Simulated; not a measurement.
# Hf2Mo: a trial structure relaxed, part 2 of 3

Aim: relax Hf2Mo from this start, cubic Laves (C15) type (Fd-3m, No. 227), and see where it ends.

DFT r2SCAN, scalar-relativistic, plane waves, PAW. The steps go on from the part before.

### Step 3. Coarse relaxation

Input file input.yaml:

```yaml
crystal:
  lattice:
    - [0.0, 3.7873325637, 3.7873325637]
    - [3.7873325637, 0.0, 3.7873325637]
    - [3.7873325637, 3.7873325637, 0.0]
  atoms:
    - { symbol: Hf, position: [0.625, 0.625, 0.625] }
    - { symbol: Hf, position: [0.125, 0.625, 0.625] }
    - { symbol: Hf, position: [0.625, 0.625, 0.125] }
    - { symbol: Hf, position: [0.625, 0.125, 0.625] }
    - { symbol: Mo, position: [0.0, 0.0, 0.0] }
    - { symbol: Mo, position: [0.25, 0.25, 0.25] }
basis:
  ecutwfc: 500
kpoints:
  mp_grid: { grid: [4, 4, 4] }
hamiltonian:
  xc: r2scan
scf:
  occupations: { method: gaussian, width: 0.1 }
  lower_state_search: "off"
output:
  forces: true
  stress: true
  eigenvalues: true
relax:
  adjacent_minimum: "off"
  f_tol: 0.04
  max_steps: 70
  cell: { stress_tol: 0.4 }
```

The run is started by

```
$ dft run input.yaml --threads 1 --pin off --max-ram 2560MiB --backend cpu --events-out ev --progress --plain --runs-dir out
```

Output:

```text
Warning: RAYON_NUM_THREADS=1 ignored (pool sized by the plan → 1); use --threads N
Engine: dft, x86_64-unknown-linux-gnu
Pseudopotentials: kind: paw
Pseudopotential: Hf, paw, valence charge 26, recommended cutoff 500 eV (meta_gga), Hf.paw
Pseudopotential: Mo, paw, valence charge 14, recommended cutoff 500 eV (meta_gga), Mo.paw
Functional definition: r2SCAN
  parameter k0 = 0.174
  parameter k1 = 0.065
  parameter a1 = 4.9479
  exchange = r2scan_x(k0 = k0, k1 = k1, a1 = a1)
  correlation = r2scan_c
Crystal: 6 atoms, lattice volume = 108.650 Å³
Basis set: ecut = 500 eV, 2733 PW (Γ), exchange–correlation on 160×160×160 points (64 copies of the dense FFT grid, shifted against one another)
Bands: 80, of which v1, the nominal top of the filled ones, is band 66 counted from 1 (65 counted from 0)
Symmetry: 48 space group operations
Space group: Fd-3m (ITA 227), of the structure as read, at distance tolerance 4.8e-5 Å
k-points: 8 of 64
Non-local potential: Hf, projectors of the file, l = 0: 3, l = 1: 2, l = 2: 2, l = 3: 3
Non-local potential: Mo, projectors of the file, l = 0: 3, l = 1: 2, l = 2: 2, l = 3: 1
PAW form: soft (Blöchl's): semilocal exchange-correlation on the pseudo side does not see the compensation charge
PAW frozen core: Hf, regenerated for the run's functional (the file was generated under x = pbe(κ = 0.804, μ = 0.2195149727645171), c = pbe(β = 0.06672455060314922))
PAW frozen core: Mo, regenerated for the run's functional (the file was generated under x = pbe(κ = 0.804, μ = 0.2195149727645171), c = pbe(β = 0.06672455060314922))
PAW one-centre angular grid: Hf, 974 points (default); XC on 160 Gauss nodes
PAW one-centre angular grid: Mo, 590 points (default); XC on 160 Gauss nodes
Initial density: superposition of atomic densities (neutral atoms: chi_scale 0, normalization atom), corrected by the library's trained network
Initial wavefunctions: pseudopotential atomic-orbital guess
Functional: x = r2scan, c = r2scan; τ floored in thin density (d = 2e-4 eV/Å³)
SCF iter   1: F=-72860.431283 eV  HF=-72862.427706 eV  |F-HF|=2.00e0  |Δ(HF+E_count)|=         —  Δρ=2.94e-2  dr2=2.29e0  dr2_τ=3.09e-1  ethr=1.77e-3  ⟨swp⟩=5.0  Hψ=1892  notcnv=0  defer=8
preconditioner: auto → Kerker (q_TF=auto, 2.818 Å⁻¹)  [metal: Δε(μ)=0.054 eV  Ē_g=18.628 eV  σ=0.100 eV  W_gap=0.29  n_scr=50 (ndim 8)  ℏωp=39.0 eV  f_vac=0.000  D(μ)=11.69/eV (n_scr^D=168)]
SCF iter   2: F=-72862.189910 eV  HF=-72862.500392 eV  |F-HF|=3.10e-1  |Δ(HF+E_count)|=   7.27e-2  Δρ=9.48e-3  dr2=3.02e-1  dr2_τ=1.48e-1  ethr=1.73e-3  ⟨swp⟩=2.0  Hψ=1164  notcnv=0  defer=50
SCF iter   3: F=-72862.468067 eV  HF=-72862.473994 eV  |F-HF|=5.93e-3  |Δ(HF+E_count)|=   2.64e-2  Δρ=3.99e-3  dr2=1.78e-2  dr2_τ=8.05e-4  ethr=2.29e-4  ⟨swp⟩=2.0  Hψ=952  notcnv=0  defer=50
SCF iter   4: F=-72862.472486 eV  HF=-72862.474778 eV  |F-HF|=2.29e-3  |Δ(HF+E_count)|=   7.84e-4  Δρ=1.57e-3  dr2=3.19e-3  dr2_τ=2.95e-4  ethr=1.35e-5  ⟨swp⟩=2.1  Hψ=1100  notcnv=0  defer=50
SCF iter   5: F=-72862.474521 eV  HF=-72862.474445 eV  |F-HF|=7.69e-5  |Δ(HF+E_count)|=   3.33e-4  Δρ=5.33e-4  dr2=2.22e-4  dr2_τ=3.70e-5  ethr=2.42e-6  ⟨swp⟩=2.0  Hψ=960  notcnv=0  defer=50
SCF iter   6: F=-72862.474635 eV  HF=-72862.474640 eV  |F-HF|=5.21e-6  |Δ(HF+E_count)|=   1.96e-4  Δρ=1.45e-4  dr2=1.63e-5  dr2_τ=5.85e-6  ethr=1.68e-7  ⟨swp⟩=2.0  Hψ=1146  notcnv=0  defer=50
SCF iter   7: F=-72862.474630 eV  HF=-72862.474637 eV  |F-HF|=6.80e-6  |Δ(HF+E_count)|=   3.10e-6  Δρ=6.33e-5  dr2=9.13e-6  dr2_τ=1.33e-6  ethr=1.23e-8  ⟨swp⟩=2.0  Hψ=1170  notcnv=0  defer=50
SCF iter   8: F=-72862.474636 eV  HF=-72862.474637 eV  |F-HF|=1.34e-6  |Δ(HF+E_count)|=   4.99e-8  Δρ=2.60e-5  dr2=1.65e-6  dr2_τ=4.46e-8  ethr=6.91e-9  ⟨swp⟩=1.9  Hψ=628  notcnv=0  defer=50
SCF iter   9: F=-72862.474637 eV  HF=-72862.474637 eV  |F-HF|=2.62e-8  |Δ(HF+E_count)|=   5.70e-8  Δρ=4.06e-6  dr2=2.07e-8  dr2_τ=5.66e-10  ethr=7.58e-11  ⟨swp⟩=8.6  Hψ=2804  notcnv=0
SCF 1 converged in 9 iterations: F = -72862.474637 eV  dr2 = 2.07e-8
relax step   1: F+E_penalty+E_count = -72862.47463687 eV  Δ(F+E_penalty+E_count) = +0.000e0 eV  max|allowed force component| = 5.879e-18 eV/Å  Δτ_max = 0.0000 Å  P = +15.390 GPa  Ω = 108.650 Å³  (9 SCF iters, dr2 threshold 1.00e-7 eV, accepted)
Crystal: 6 atoms, lattice volume = 125.327 Å³
Basis set: ecut = 500 eV, 3143 PW (Γ), exchange–correlation on 160×160×160 points (64 copies of the dense FFT grid, shifted against one another)
Initial density: handed on by an earlier stage of this run
Initial wavefunctions: those handed on with the density
SCF iter   1: F=-72843.476915 eV  HF=-72861.968817 eV  |F-HF|=1.85e1  |Δ(HF+E_count)|=         —  Δρ=7.39e-2  dr2=2.28e1  dr2_τ=2.69e0  ethr=3.10e-3  ⟨swp⟩=8.1  Hψ=2745  notcnv=0  defer=1
preconditioner: auto → Resta (q_TF=auto, 2.752 Å⁻¹)  ε∞=5.9  [insulator: Δε(μ)=0.129 eV  Ē_g=15.595 eV  σ=0.100 eV  W_gap=0.50  n_scr=58 (ndim 8)  ℏωp=34.5 eV  f_vac=0.000  D(μ)=6.95/eV (n_scr^D=64)  ε∞_Penn≈5.9]
SCF iter   2: F=-72838.179538 eV  HF=-72865.215668 eV  |F-HF|=2.70e1  |Δ(HF+E_count)|=    3.25e0  Δρ=8.68e-2  dr2=2.91e1  dr2_τ=3.62e0  ethr=3.10e-3  ⟨swp⟩=3.4  Hψ=1353  notcnv=0  defer=55
preconditioner: auto → Kerker (q_TF=auto, 2.752 Å⁻¹)  [metal: Δε(μ)=0.030 eV  Ē_g=18.600 eV  σ=0.100 eV  W_gap=0.17  n_scr=58 (ndim 8)  ℏωp=36.3 eV  f_vac=0.000  D(μ)=20.04/eV (n_scr^D=330)]
SCF iter   3: F=-72861.929096 eV  HF=-72863.004274 eV  |F-HF|=1.08e0  |Δ(HF+E_count)|=    2.21e0  Δρ=2.22e-2  dr2=1.19e0  dr2_τ=2.33e-2  ethr=3.10e-3  ⟨swp⟩=2.6  Hψ=876  notcnv=0  defer=51
SCF iter   4: F=-72862.853188 eV  HF=-72862.877209 eV  |F-HF|=2.40e-2  |Δ(HF+E_count)|=   1.27e-1  Δρ=4.28e-3  dr2=3.51e-2  dr2_τ=2.75e-3  ethr=9.02e-4  ⟨swp⟩=2.2  Hψ=908  notcnv=0  defer=51
SCF iter   5: F=-72862.693679 eV  HF=-72862.897104 eV  |F-HF|=2.03e-1  |Δ(HF+E_count)|=   1.99e-2  Δρ=8.19e-3  dr2=2.01e-1  dr2_τ=1.48e-2  ethr=2.66e-5  ⟨swp⟩=2.5  Hψ=1211  notcnv=0  defer=51
SCF iter   6: F=-72862.870595 eV  HF=-72862.873556 eV  |F-HF|=2.96e-3  |Δ(HF+E_count)|=   2.35e-2  Δρ=7.94e-4  dr2=2.93e-3  dr2_τ=5.51e-5  ethr=2.66e-5  ⟨swp⟩=2.0  Hψ=1169  notcnv=0  defer=51
SCF iter   7: F=-72862.873151 eV  HF=-72862.873203 eV  |F-HF|=5.23e-5  |Δ(HF+E_count)|=   3.53e-4  Δρ=1.65e-4  dr2=3.87e-5  dr2_τ=1.39e-5  ethr=2.22e-6  ⟨swp⟩=2.4  Hψ=1240  notcnv=0  defer=51
SCF iter   8: F=-72862.873173 eV  HF=-72862.873190 eV  |F-HF|=1.71e-5  |Δ(HF+E_count)|=   1.33e-5  Δρ=8.39e-5  dr2=2.21e-5  dr2_τ=7.35e-7  ethr=2.93e-8  ⟨swp⟩=2.0  Hψ=1113  notcnv=0  defer=51
SCF iter   9: F=-72862.873184 eV  HF=-72862.873187 eV  |F-HF|=3.53e-6  |Δ(HF+E_count)|=   2.94e-6  Δρ=4.70e-5  dr2=4.35e-6  dr2_τ=3.67e-7  ethr=1.68e-8  ⟨swp⟩=3.0  Hψ=1047  notcnv=0  defer=51
SCF iter  10: F=-72862.873186 eV  HF=-72862.873187 eV  |F-HF|=1.36e-7  |Δ(HF+E_count)|=   5.52e-7  Δρ=8.58e-6  dr2=1.82e-7  dr2_τ=2.99e-8  ethr=4.55e-10  ⟨swp⟩=10.6  Hψ=3603  notcnv=0
SCF 2 converged in 10 iterations: F = -72862.873186 eV  dr2 = 1.82e-7
relax step   2: F+E_penalty+E_count = -72862.87318642 eV  Δ(F+E_penalty+E_count) = -3.985e-1 eV  max|allowed force component| = 1.002e-17 eV/Å  Δτ_max = 0.0000 Å  P = -5.284 GPa  Ω = 125.327 Å³  energy of the carried Pulay correction = -3.909e-3 eV  (10 SCF iters, dr2 threshold 6.00e-7 eV, accepted)
Crystal: 6 atoms, lattice volume = 120.597 Å³
Basis set: ecut = 500 eV, 3119 PW (Γ), exchange–correlation on 160×160×160 points (64 copies of the dense FFT grid, shifted against one another)
iter 1 solved again at ethr=8.33e-4 eV; its pass at ethr=3.10e-3 eV (dr2=1.10e0 eV) is discarded
SCF iter   1: F=-72862.045743 eV  HF=-72862.865249 eV  |F-HF|=8.20e-1  |Δ(HF+E_count)|=         —  Δρ=1.63e-2  dr2=1.10e0  dr2_τ=1.74e-1  ethr=8.33e-4  ⟨swp⟩=1.8  Hψ=3298  notcnv=0
preconditioner: auto → Kerker (q_TF=auto, 2.770 Å⁻¹)  [metal: Δε(μ)=0.076 eV  Ē_g=18.228 eV  σ=0.100 eV  W_gap=0.41  n_scr=50 (ndim 8)  ℏωp=37.0 eV  f_vac=0.000  D(μ)=10.77/eV (n_scr^D=136)]
SCF iter   2: F=-72862.880228 eV  HF=-72862.961461 eV  |F-HF|=8.12e-2  |Δ(HF+E_count)|=   9.62e-2  Δρ=6.37e-3  dr2=9.71e-2  dr2_τ=6.51e-2  ethr=8.33e-4  ⟨swp⟩=2.1  Hψ=881  notcnv=0
SCF iter   3: F=-72862.961549 eV  HF=-72862.965994 eV  |F-HF|=4.45e-3  |Δ(HF+E_count)|=   4.53e-3  Δρ=1.68e-3  dr2=6.89e-3  dr2_τ=2.01e-4  ethr=7.35e-5  ⟨swp⟩=2.4  Hψ=1099  notcnv=0  defer=1
SCF iter   4: F=-72862.964970 eV  HF=-72862.965749 eV  |F-HF|=7.79e-4  |Δ(HF+E_count)|=   2.46e-4  Δρ=8.50e-4  dr2=1.30e-3  dr2_τ=9.20e-5  ethr=5.22e-6  ⟨swp⟩=2.5  Hψ=1119  notcnv=0  defer=1
SCF iter   5: F=-72862.965668 eV  HF=-72862.965660 eV  |F-HF|=8.26e-6  |Δ(HF+E_count)|=   8.88e-5  Δρ=2.45e-4  dr2=6.12e-5  dr2_τ=4.99e-6  ethr=9.82e-7  ⟨swp⟩=2.0  Hψ=1136  notcnv=0  defer=1
SCF iter   6: F=-72862.965679 eV  HF=-72862.965683 eV  |F-HF|=3.12e-6  |Δ(HF+E_count)|=   2.29e-5  Δρ=9.65e-5  dr2=6.90e-6  dr2_τ=2.99e-6  ethr=4.64e-8  ⟨swp⟩=2.0  Hψ=1130  notcnv=0  defer=1
SCF iter   7: F=-72862.965685 eV  HF=-72862.965684 eV  |F-HF|=4.36e-7  |Δ(HF+E_count)|=   1.52e-6  Δρ=4.20e-5  dr2=1.59e-6  dr2_τ=1.42e-7  ethr=5.23e-9  ⟨swp⟩=2.0  Hψ=1130  notcnv=0  defer=1
SCF iter   8: F=-72862.965685 eV  HF=-72862.965685 eV  |F-HF|=1.19e-7  |Δ(HF+E_count)|=   8.87e-7  Δρ=1.24e-5  dr2=1.98e-7  dr2_τ=2.37e-8  ethr=4.55e-10  ⟨swp⟩=8.4  Hψ=3292  notcnv=0
SCF 3 converged in 8 iterations: F = -72862.965685 eV  dr2 = 1.98e-7
relax step   3: F+E_penalty+E_count = -72862.96568487 eV  Δ(F+E_penalty+E_count) = -9.250e-2 eV  max|allowed force component| = 1.735e-17 eV/Å  Δτ_max = 0.0000 Å  P = -0.772 GPa  Ω = 120.597 Å³  energy of the carried Pulay correction = -2.858e-3 eV  (8 SCF iters, dr2 threshold 6.00e-7 eV, accepted)
[... 12 lines left out ...]
relax step   4: F+E_penalty+E_count = -72862.96760928 eV  Δ(F+E_penalty+E_count) = -1.924e-3 eV  max|allowed force component| = 1.156e-17 eV/Å  Δτ_max = 0.0000 Å  P = -0.025 GPa  Ω = 119.892 Å³  energy of the carried Pulay correction = -2.697e-3 eV  (7 SCF iters, dr2 threshold 6.00e-7 eV, accepted)
Basis set: ecut = 500 eV, 3071 PW (Γ), exchange–correlation on 180×180×180 points (64 copies of the dense FFT grid, shifted against one another)
Initial wavefunctions: pseudopotential atomic-orbital guess (no wavefunctions were taken with the density)
iter 1 solved again at ethr=2.72e-8 eV; its pass at ethr=3.10e-3 eV (dr2=3.59e-5 eV) is discarded
SCF iter   1: F=-72862.970454 eV  HF=-72862.970213 eV  |F-HF|=2.41e-4  |Δ(HF+E_count)|=         —  Δρ=2.80e-4  dr2=8.20e-6  dr2_τ=5.10e-5  ethr=2.72e-8  ⟨swp⟩=4.0  Hψ=4068  notcnv=0
preconditioner: auto → Kerker (q_TF=auto, 2.772 Å⁻¹)  [metal: Δε(μ)=0.028 eV  Ē_g=18.159 eV  σ=0.100 eV  W_gap=0.16  n_scr=50 (ndim 8)  ℏωp=37.1 eV  f_vac=0.000  D(μ)=10.44/eV (n_scr^D=136)]
SCF iter   2: F=-72862.970569 eV  HF=-72862.970504 eV  |F-HF|=6.47e-5  |Δ(HF+E_count)|=   2.91e-4  Δρ=1.47e-4  dr2=2.46e-6  dr2_τ=8.30e-6  ethr=6.21e-9  ⟨swp⟩=2.0  Hψ=1140  notcnv=0
SCF iter   3: F=-72862.970570 eV  HF=-72862.970562 eV  |F-HF|=8.21e-6  |Δ(HF+E_count)|=   5.77e-5  Δρ=5.48e-5  dr2=3.73e-7  dr2_τ=9.98e-7  ethr=1.87e-9  ⟨swp⟩=2.0  Hψ=1124  notcnv=0
SCF iter   4: F=-72862.970571 eV  HF=-72862.970571 eV  |F-HF|=1.19e-8  |Δ(HF+E_count)|=   8.43e-6  Δρ=6.07e-6  dr2=3.49e-8  dr2_τ=3.61e-9  ethr=2.83e-10  ⟨swp⟩=2.0  Hψ=1148  notcnv=0
SCF iter   5: F=-72862.970570 eV  HF=-72862.970571 eV  |F-HF|=9.19e-8  |Δ(HF+E_count)|=   3.55e-8  Δρ=4.16e-6  dr2=4.00e-8  dr2_τ=2.63e-9  ethr=2.64e-11  ⟨swp⟩=2.1  Hψ=1174  notcnv=0
SCF iter   6: F=-72862.970571 eV  HF=-72862.970571 eV  |F-HF|=6.98e-10  |Δ(HF+E_count)|=   2.36e-8  Δρ=8.18e-7  dr2=1.36e-9  dr2_τ=1.20e-10  ethr=2.91e-12  ⟨swp⟩=3.0  Hψ=2810  notcnv=0
SCF 5 converged in 6 iterations: F = -72862.970571 eV  dr2 = 1.36e-9
relax step   5: F+E_penalty+E_count = -72862.97057056 eV  Δ(F+E_penalty+E_count) = -2.961e-3 eV  max|allowed force component| = 7.710e-18 eV/Å  Δτ_max = 0.0000 Å  P = -0.017 GPa  Ω = 119.892 Å³  stress off target by 1.68e-2 GPa  SCF on the basis re-selected at this cell (its energy is not comparable with the rows above)  (6 SCF iters)
basis re-selected at this cell: Δ(F+E_penalty+E_count) = -2.961e-3 eV, ΔP = +0.008 GPa vs the last step (what re-selecting the basis moved, of the pressure what is left beyond the Pulay correction that the steps carried, after the strain that the cell walked since its last selection, with what the two solves' SCF thresholds leave and, on support functions, any second-order correction that the steps lacked; it is no measure of the basis error at this ecutwfc). The dense FFT grid was sized anew with the basis: this SCF ran on 45×45×45 points, the steps before it on 40×40×40, so part of this shift can come from that change (see relax.cell in the input reference). This SCF's stress stands 1.68e-2 GPa from its target on what of the cell is left free (relax.cell.stress_tol is 4.00e-1 GPa) and its largest allowed force component is 7.71e-18 eV/Å (relax.f_tol is 4.00e-2 eV/Å): within both
SCF converged after 6 iterations
Free energy (F): -72862.970571 eV
Harris-Foulkes:  -72862.970571 eV  (|F-HF|=6.98e-10)
Internal energy: -72862.918371 eV  (E = F + TS)
E sigma→0 (E₀):  -72862.944471 eV
Entropy (-TS):   -0.052200 eV (-8.700 meV/atom)
Fermi energy:    19.469604 eV
--- Per-component energies (eV) ---
  E_band       = -41.900036
  E_kinetic    = 2587.568311
  E_local      = -23980.908424  (includes V_loc(G=0)·N_el)
  E_nonlocal   = -4707.939934
  E_hartree    = 11139.063308
  E_xc         = -1492.620867
  E_vxc        = -1689.484840  (∫ρ·V_xc dr)
  E_paw        = -34249.445459  (= ΣΔE_a)
  E_vpaw       = 5378.120220  (= ΣTr[D̂ρ^β])
  E_aug_tail   = -0.000007  (compensation charges beyond the density's cutoff)
  E_vtau       = 92.621284  (kinetic-family band-sum trace: ∫τ·v_τ [+ j·A + Jᵃ·Aᵃ] dr)
  E_ewald      = -22159.478979
  E_core_change = 0.843680  (= ΣΔE_core)
  E_smearing   = -0.052200  (= −TS)
  E_closure    = 0.000000  (closes the sum)
  Σ components = -72862.970571   (vs F -72862.970571, Δ=0.00e0)
--- Forces (eV/Å), atoms counted from 1 ---
  atom   1  Hf     0.00000000    -0.00000000     0.00000000
  atom   2  Hf     0.00000000    -0.00000000     0.00000000
  atom   3  Hf     0.00000000    -0.00000000    -0.00000000
  atom   4  Hf     0.00000000    -0.00000000    -0.00000000
  atom   5  Mo     0.00000000     0.00000000    -0.00000000
  atom   6  Mo    -0.00000000    -0.00000000    -0.00000000
  max |Σ_I F_I| component: 4.63e-18 eV/Å
--- Stress (GPa, compression-positive) ---
       -0.016759      -0.000000      -0.000000
        0.000000      -0.016759       0.000000
       -0.000000      -0.000000      -0.016759
  P = ⅓ Tr σ = -0.0168 GPa (-0.168 kbar)
--- Band table (eV; the first three rows and the last of 8) ---
  k-point 0: bands = ["-43.5654", "-43.3273", "-43.3273", "-43.3273", "-43.1512", "-43.1381", "-16.4275", "-16.4275", "-16.4275", "-16.3709", "-16.3709", "-16.3709", "-13.2681", "-12.0905", "-12.0905", "-12.0905", "-11.7212", "-11.7212", "-10.9290", "-10.9290", "-10.9290", "-10.8014", "-10.8014", "-10.8014", "8.0081", "8.0668", "8.0668", "8.0668", "8.0704", "8.0704", "8.1109", "8.1109", "8.1109", "8.1860", "8.1860", "8.1860", "8.1872", "8.1872", "8.1872", "8.1874", "8.2023", "8.2023", "8.2310", "8.2310", "8.2310", "8.2384", "8.2384", "8.2384", "8.2532", "8.2537", "8.2537", "8.2537", "12.4088", "14.9606", "16.5097", "16.5097", "16.5097", "17.6131", "17.6131", "17.6131", "18.3778", "18.3778", "18.9933", "18.9933", "19.1415", "19.1415", "19.1415", "20.6607", "20.6607", "20.6607", "20.8737", "20.8737", "23.0472", "24.8897", "24.8897", "24.8897", "24.9806", "24.9806", "24.9806", "25.1053"]
  k-point 1: bands = ["-43.5404", "-43.3527", "-43.3274", "-43.3274", "-43.1503", "-43.1397", "-16.4333", "-16.4333", "-16.4287", "-16.3673", "-16.3655", "-16.3655", "-13.0828", "-12.0403", "-12.0098", "-12.0098", "-11.6630", "-11.6630", "-11.1066", "-11.0639", "-11.0639", "-10.9288", "-10.8234", "-10.8234", "8.0219", "8.0666", "8.0754", "8.0754", "8.0839", "8.0839", "8.1075", "8.1196", "8.1196", "8.1608", "8.1797", "8.1797", "8.1867", "8.1867", "8.1930", "8.1940", "8.1953", "8.1953", "8.2150", "8.2150", "8.2289", "8.2311", "8.2333", "8.2333", "8.2403", "8.2403", "8.2474", "8.2536", "13.1394", "15.4366", "16.7125", "16.7125", "16.7547", "16.8611", "17.8300", "17.8300", "18.5720", "18.5720", "18.9305", "19.1244", "19.1244", "19.2382", "19.2382", "20.5652", "20.5652", "20.6950", "20.9566", "20.9566", "22.1668", "23.5494", "23.7103", "23.7103", "24.5799", "24.5799", "24.6468", "25.1617"]
  k-point 2: bands = ["-43.5052", "-43.3884", "-43.3274", "-43.3274", "-43.1487", "-43.1418", "-16.4383", "-16.4383", "-16.4239", "-16.3700", "-16.3609", "-16.3609", "-12.8611", "-11.9379", "-11.9379", "-11.7926", "-11.6444", "-11.4276", "-11.4276", "-11.3816", "-11.3816", "-10.9286", "-10.8308", "-10.8308", "8.0394", "8.0691", "8.0802", "8.0802", "8.1089", "8.1153", "8.1153", "8.1246", "8.1321", "8.1321", "8.1613", "8.1613", "8.1781", "8.1781", "8.1875", "8.1875", "8.1945", "8.1945", "8.2023", "8.2081", "8.2204", "8.2204", "8.2245", "8.2245", "8.2389", "8.2389", "8.2419", "8.2536", "14.3941", "15.4255", "16.0605", "16.9283", "16.9283", "17.4291", "18.2181", "18.2181", "18.4060", "18.4060", "19.3814", "19.4603", "19.4603", "19.4905", "19.4905", "19.9559", "20.0290", "20.0290", "20.5979", "22.1673", "22.1673", "22.3006", "22.3006", "22.4687", "24.1099", "24.1099", "24.4335", "25.2346"]
  k-point 7: bands = ["-43.4464", "-43.4464", "-43.3278", "-43.3278", "-43.1456", "-43.1456", "-16.4427", "-16.4427", "-16.3995", "-16.3995", "-16.3535", "-16.3535", "-12.3925", "-12.3925", "-11.7731", "-11.7731", "-11.5082", "-11.5082", "-11.4528", "-11.4528", "-11.1097", "-11.1097", "-10.9898", "-10.9898", "8.0767", "8.0767", "8.0785", "8.0785", "8.1141", "8.1141", "8.1142", "8.1142", "8.1435", "8.1435", "8.1548", "8.1548", "8.1659", "8.1659", "8.1900", "8.1900", "8.1977", "8.1977", "8.2035", "8.2035", "8.2144", "8.2144", "8.2169", "8.2169", "8.2317", "8.2317", "8.2372", "8.2372", "15.7914", "15.7914", "16.3119", "16.3119", "17.7390", "17.7390", "17.9138", "17.9138", "18.3774", "18.3774", "18.8488", "18.8488", "19.1980", "19.1980", "19.6360", "19.6360", "20.3215", "20.3215", "21.6076", "21.6076", "21.6999", "21.6999", "22.8659", "22.8659", "22.9573", "22.9573", "24.1061", "24.1061"]
--- Relaxed structure (4 steps of the walk, 4 accepted, 1 SCFs on fresh bases) ---
  F+E_penalty+E_count = -72862.97057056 eV   max|allowed force component| = 7.710e-18 eV/Å   (the final SCF, on the basis selected at the relaxed cell)
  cell:  # Å, volume = 119.8921 Å³
    - [-7.324597307094891e-34, 3.9136935721361286, 3.9136935721361286]
    - [3.9136935721361286, -1.146458697594027e-34, 3.9136935721361286]
    - [3.9136935721361286, 3.9136935721361286, -5.413832784951564e-34]
  atoms:
    - { symbol: Hf, position: [0.6249999999999999, 0.6249999999999999, 0.6249999999999999] }
    - { symbol: Hf, position: [0.1250000000000001, 0.6249999999999999, 0.6249999999999999] }
    - { symbol: Hf, position: [0.6249999999999999, 0.6249999999999999, 0.1250000000000001] }
    - { symbol: Hf, position: [0.6249999999999999, 0.1250000000000001, 0.6249999999999999] }
    - { symbol: Mo, position: [6.335345437703082e-35, -6.25368225667851e-35, -4.972798021199362e-35] }
    - { symbol: Mo, position: [0.25, 0.25, 0.25] }
```

It took 52 s on 1 thread of Intel Xeon Platinum 8488C (Sapphire Rapids), shared host; peak memory 0.89 GiB.

The steps of the relaxation:

```
step  energy from step 1 (eV/cell)  largest force component (eV/Å)  pressure (GPa)  volume (Å³)
   1                        0.0000                          0.0000           15.39       108.65
   2                       -0.3985                          0.0000           -5.28       125.33
   3                       -0.4910                          0.0000           -0.77       120.60
   4                       -0.4930                          0.0000           -0.03       119.89
   5                       -0.4959                          0.0000           -0.02       119.89
```

Step 1 is the start. Step 5 repeats the geometry before it on a plane-wave basis chosen anew for that cell, so its energy need not be comparable with the rows above.

Lengths and angles in the start's conventional setting:

|  | before | after | change |
| --- | --- | --- | --- |
| a (Å) | 7.575 | 7.827 | +3.3 % |
| b (Å) | 7.575 | 7.827 | +3.3 % |
| c (Å) | 7.575 | 7.827 | +3.3 % |
| volume (Å³/atom) | 18.11 | 19.98 | +10.3 % |
| shortest distance (Å) | 2.678 | 2.767 | +3.3 % |
| space group (0.01 Å) | Fd-3m | Fd-3m | same |

The run keeps the 48 symmetry operations of the start, so it could not have lowered the symmetry.

(Part 2 of 3 ends here.)
